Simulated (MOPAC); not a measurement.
# PM6-D3 run of C3H4SSi (SMILES C#C[SiH]1CS1), part 2 of 2

MOPAC 23.2.5. Earlier steps stand in the parts before.

**3. The doublet cation: a single-point energy at PM6-D3**

The input, input.mop:

```
PM6-D3 CHARGE=1 UHF DOUBLET DISP 1SCF AUX(PRECISION=6) T=10M THREADS=1
C3H4SSi

C -0.949646 1 -2.118624 1 1.365421 1
C -0.736899 1 -0.977750 1 0.799857 1
Si -0.420317 1 0.602623 1 0.035352 1
C 0.997985 1 0.829617 1 -1.115432 1
S 1.257685 1 1.758985 1 0.536673 1
H -1.122621 1 -3.027987 1 1.815695 1
H -1.677976 1 1.266771 1 -0.270571 1
H 1.759470 1 0.065500 1 -1.305184 1
H 0.964858 1 1.493266 1 -1.987336 1
```

On the command line:

```sh
mopac input.mop
```

input.out:

```text
MOPAC v23.2.5
PM6-D3 CALCULATION RESULTS

 *  PM6-D3     - CORRECT DISPERSION USING D3 METHOD
 *  DOUBLET    - SPIN STATE DEFINED AS A DOUBLET
 *  UHF        - UNRESTRICTED HARTREE-FOCK CALCULATION
 *
 *
 *
 *                 CHARGE ON SYSTEM = +1
 *
 *
 *
 *  1SCF       - DO 1 SCF AND THEN STOP
 *  THREADS=1  - MULTI-THREADING NOT USED
 *  AUX        - OUTPUT AUXILIARY INFORMATION
 *  DISP       - PRINT DISPERSION AND HYDROGEN BOND ENERGIES
PM6-D3 CHARGE=1 UHF DOUBLET DISP 1SCF AUX(PRECISION=6) T=10M THREADS=1
 C3H4SSi

   ATOM   CHEMICAL          X               Y               Z
  NUMBER   SYMBOL      (ANGSTROMS)     (ANGSTROMS)     (ANGSTROMS)

     1       C         -0.94964600  *  -2.11862400  *   1.36542100  *
     2       C         -0.73689900  *  -0.97775000  *   0.79985700  *
     3      Si         -0.42031700  *   0.60262300  *   0.03535200  *
     4       C          0.99798500  *   0.82961700  *  -1.11543200  *
     5       S          1.25768500  *   1.75898500  *   0.53667300  *
     6       H         -1.12262100  *  -3.02798700  *   1.81569500  *
     7       H         -1.67797600  *   1.26677100  *  -0.27057100  *
     8       H          1.75947000  *   0.06550000  *  -1.30518400  *
     9       H          0.96485800  *   1.49326600  *  -1.98733600  *

          CARTESIAN COORDINATES

    NO.       ATOM           X           Y           Z

     1         C         -0.9496     -2.1186      1.3654
     2         C         -0.7369     -0.9778      0.7999
     3        Si         -0.4203      0.6026      0.0354
     4         C          0.9980      0.8296     -1.1154
     5         S          1.2577      1.7590      0.5367
     6         H         -1.1226     -3.0280      1.8157
     7         H         -1.6780      1.2668     -0.2706
     8         H          1.7595      0.0655     -1.3052
     9         H          0.9649      1.4933     -1.9873

           Empirical Formula: C3 H4 Si S  =     9 atoms

      MOLECULAR POINT GROUP   :   C1

 DOUBLET STATE CALCULATION

          UHF CALCULATION, NO. OF ALPHA ELECTRONS =   13
                           NO. OF BETA  ELECTRONS =   12

 -------------------------------------------------------------------------------
 PM6-D3 CHARGE=1 UHF DOUBLET DISP 1SCF AUX(PRECISION=6) T=10M THREADS=1
 C3H4SSi

     1SCF WAS SPECIFIED, SO BFGS WAS NOT USED
     SCF FIELD WAS ACHIEVED

                              PM6-D3 CALCULATION

          FINAL HEAT OF FORMATION =        241.96803 KCAL/MOL =    1012.39422 KJ/MOL

          TOTAL ENERGY            =     -15202.11354 KCAL/MOL = ELECTRONIC ENERGY + CORE-CORE REPULSION
          ENERGY OF ATOMS         =      15441.62814 KCAL/MOL
                              SUM =        239.51460 KCAL/MOL
          DISPERSION ENERGY       =         -1.42076 KCAL/MOL
                              SUM =        238.09385 KCAL/MOL = FINAL HEAT OF FORMATION

     *    WARNING - An energy term is incorrect or missing!

     *    FINAL HEAT OF FORMATION     =    241.96803 KCAL/MOL
     *    SUM OF CONTRIBUTIONS TO HoF =    238.09385 KCAL/MOL
     *                     DIFFERENCE =      3.87418 KCAL/MOL

          TOTAL ENERGY            =       -659.22604 EV
          ELECTRONIC ENERGY       =      -2082.41243 EV
          CORE-CORE REPULSION     =       1423.18640 EV
          COSMO AREA              =        139.49 SQUARE ANGSTROMS
          COSMO VOLUME            =        130.77 CUBIC ANGSTROMS

          IONIZATION POTENTIAL    =         14.364260 EV
          ALPHA SOMO LUMO (EV)    =        -14.364 -4.504
          BETA  SOMO LUMO (EV)    =        -14.403 -6.665
          NO. OF ALPHA ELECTRONS  =         13
          NO. OF BETA  ELECTRONS  =         12
          MOLECULAR WEIGHT        =        100.2101         POINT GROUP:  C1

          MOLECULAR DIMENSIONS (Angstroms)

            Atom       Atom       Distance
            H     9    H     6     6.26597
            H     7    H     8     3.67533
            H     6    S     5     2.22165

          SCF CALCULATIONS        =          1

          WALL-CLOCK TIME         =      0.102 SECONDS
          COMPUTATION TIME        =      0.103 SECONDS

   ATOM   CHEMICAL          X               Y               Z
  NUMBER   SYMBOL      (ANGSTROMS)     (ANGSTROMS)     (ANGSTROMS)

     1       C         -0.94964600  *  -2.11862400  *   1.36542100  *
     2       C         -0.73689900  *  -0.97775000  *   0.79985700  *
     3      Si         -0.42031700  *   0.60262300  *   0.03535200  *
     4       C          0.99798500  *   0.82961700  *  -1.11543200  *
     5       S          1.25768500  *   1.75898500  *   0.53667300  *
     6       H         -1.12262100  *  -3.02798700  *   1.81569500  *
     7       H         -1.67797600  *   1.26677100  *  -0.27057100  *
     8       H          1.75947000  *   0.06550000  *  -1.30518400  *
     9       H          0.96485800  *   1.49326600  *  -1.98733600  *

                             CARTESIAN COORDINATES

   1    C       -0.949646000    -2.118624000     1.365421000
   2    C       -0.736899000    -0.977750000     0.799857000
   3   Si       -0.420317000     0.602623000     0.035352000
   4    C        0.997985000     0.829617000    -1.115432000
   5    S        1.257685000     1.758985000     0.536673000
   6    H       -1.122621000    -3.027987000     1.815695000
   7    H       -1.677976000     1.266771000    -0.270571000
   8    H        1.759470000     0.065500000    -1.305184000
   9    H        0.964858000     1.493266000    -1.987336000

           Empirical Formula: C3 H4 Si S  =     9 atoms

      MOLECULAR POINT GROUP   :   C1

          ALPHA EIGENVALUES
 -35.87181 -29.41462 -26.95978 -23.55668 -20.82873 -18.96494 -17.29156 -16.42796
 -15.53957 -15.08411 -14.75844 -14.50202 -14.36426  -4.50436  -4.21079  -3.95416
  -3.61629  -3.42276  -3.18661  -2.33028  -1.60443  -1.54496  -0.93881   0.05615
   0.49453   1.29363   1.53398   2.00966   2.88409   7.57951   7.66033   8.03901
   8.64913   9.89505

           BETA EIGENVALUES
 -31.39875 -29.40707 -24.77062 -23.40645 -20.44466 -18.67597 -16.83035 -16.47792
 -15.88272 -14.99070 -14.87893 -14.40318  -6.66543  -6.46238  -4.25483  -4.02522
  -3.66092  -3.37957  -3.15741  -3.01877  -2.06135  -1.59435  -1.47477  -0.85403
   0.08618   0.51777   1.33410   1.53728   2.03765   2.88736   6.55747   6.63893
   7.34253   8.10629

              NET ATOMIC CHARGES AND DIPOLE CONTRIBUTIONS

  ATOM NO.   TYPE          CHARGE      No. of ELECS.   s-Pop       p-Pop       d-Pop
    1          C           0.067298        3.9327     1.20183     2.73087
    2          C          -0.403670        4.4037     1.21021     3.19346
    3         Si           0.968126        3.0319     1.06097     1.32263     0.64828
    4          C          -0.620718        4.6207     1.14054     3.48018
    5          S           0.314564        5.6854     1.89692     3.07332     0.71519
    6          H           0.197505        0.8025     0.80250
    7          H           0.033490        0.9665     0.96651
    8          H           0.220183        0.7798     0.77982
    9          H           0.223223        0.7768     0.77678
 DIPOLE           X         Y         Z       TOTAL
 POINT-CHG.    -1.314     1.000    -0.033     1.651
 HYBRID         2.114    -0.147    -0.131     2.123
 SUM            0.800     0.853    -0.164     1.181

          ATOMIC ORBITAL ELECTRON POPULATIONS

     Atom    s        px        py        pz      x^2-y^2     xz        z^2       yz        xy
    1  C   1.20183   0.87598   0.98057   0.87432
    2  C   1.21021   1.05983   1.06499   1.06864
    3 Si   1.06097   0.53435   0.45916   0.32912   0.13302   0.15234   0.09118   0.09216   0.17958
    4  C   1.14054   1.28635   1.15637   1.03746
    5  S   1.89692   1.02379   1.00866   1.04087   0.18076   0.04362   0.23164   0.07038   0.18880
    6  H   0.80250
    7  H   0.96651
    8  H   0.77982
    9  H   0.77678

                    (SZ)    =    0.500000
                    (S**2)  =    1.478724

          ATOMIC ORBITAL SPIN POPULATIONS

    Atom   Total    s     px     py     pz   x^2-y^2  xz     z^2    yz     xy
         Atomic
    1  C  0.0205  0.000  0.007  0.002  0.011
    2  C -0.0098  0.001 -0.005  0.001 -0.007
    3 Si  0.0737 -0.006 -0.002  0.007  0.030  0.015  0.017  0.001  0.003  0.008
    4  C -0.0132 -0.001  0.026 -0.005 -0.033
    5  S  0.8835  0.046  0.652  0.684  0.208 -0.180 -0.042 -0.229 -0.067 -0.188
    6  H -0.0004 -0.000
    7  H  0.0100  0.010
    8  H  0.0169  0.017
    9  H  0.0188  0.019

 *                    *
 * JOB ENDED NORMALLY *
 *                    *

 TOTAL JOB TIME:             0.10 SECONDS

 == MOPAC DONE ==
```

Run time: 0.14 s. Hardware: 1 thread of Intel Xeon 6975P-C (Granite Rapids), shared host.

**4. Results**

The summary covers parts 1 to 2.

Level: PM6-D3.

| quantity | value |
| --- | --- |
| run 2, PM6-D3: heat of formation | 55.2 kcal/mol |
| run 2, PM6-D3: lowest harmonic wavenumber | 96 cm⁻¹ |
| run 2, PM6-D3: highest harmonic wavenumber | 2844 cm⁻¹ |
| run 2, PM6-D3: zero-point energy | 135.9 kJ/mol |
| doublet cation: total energy | -24.22611 Eh |
| doublet cation: HOMO energy (over α and β) | -14.36 eV |
| doublet cation: LUMO energy (over α and β) | -6.67 eV |
| doublet cation: dispersion energy | -5.94 kJ/mol |
| doublet cation: heat of formation | 242.0 kcal/mol |
| doublet cation: ⟨S²⟩ | 1.479 |
| vertical ionisation energy (to the doublet cation) | 8.098 eV |

Removing an electron at fixed nuclei costs 8.10 eV (187 kcal/mol). All 21 modes (run 2, PM6-D3) are real, so the shape is a minimum at this level. ⟨S²⟩ (doublet cation) is 1.48 where a pure doublet has 0.75: the reference is spin-contaminated.
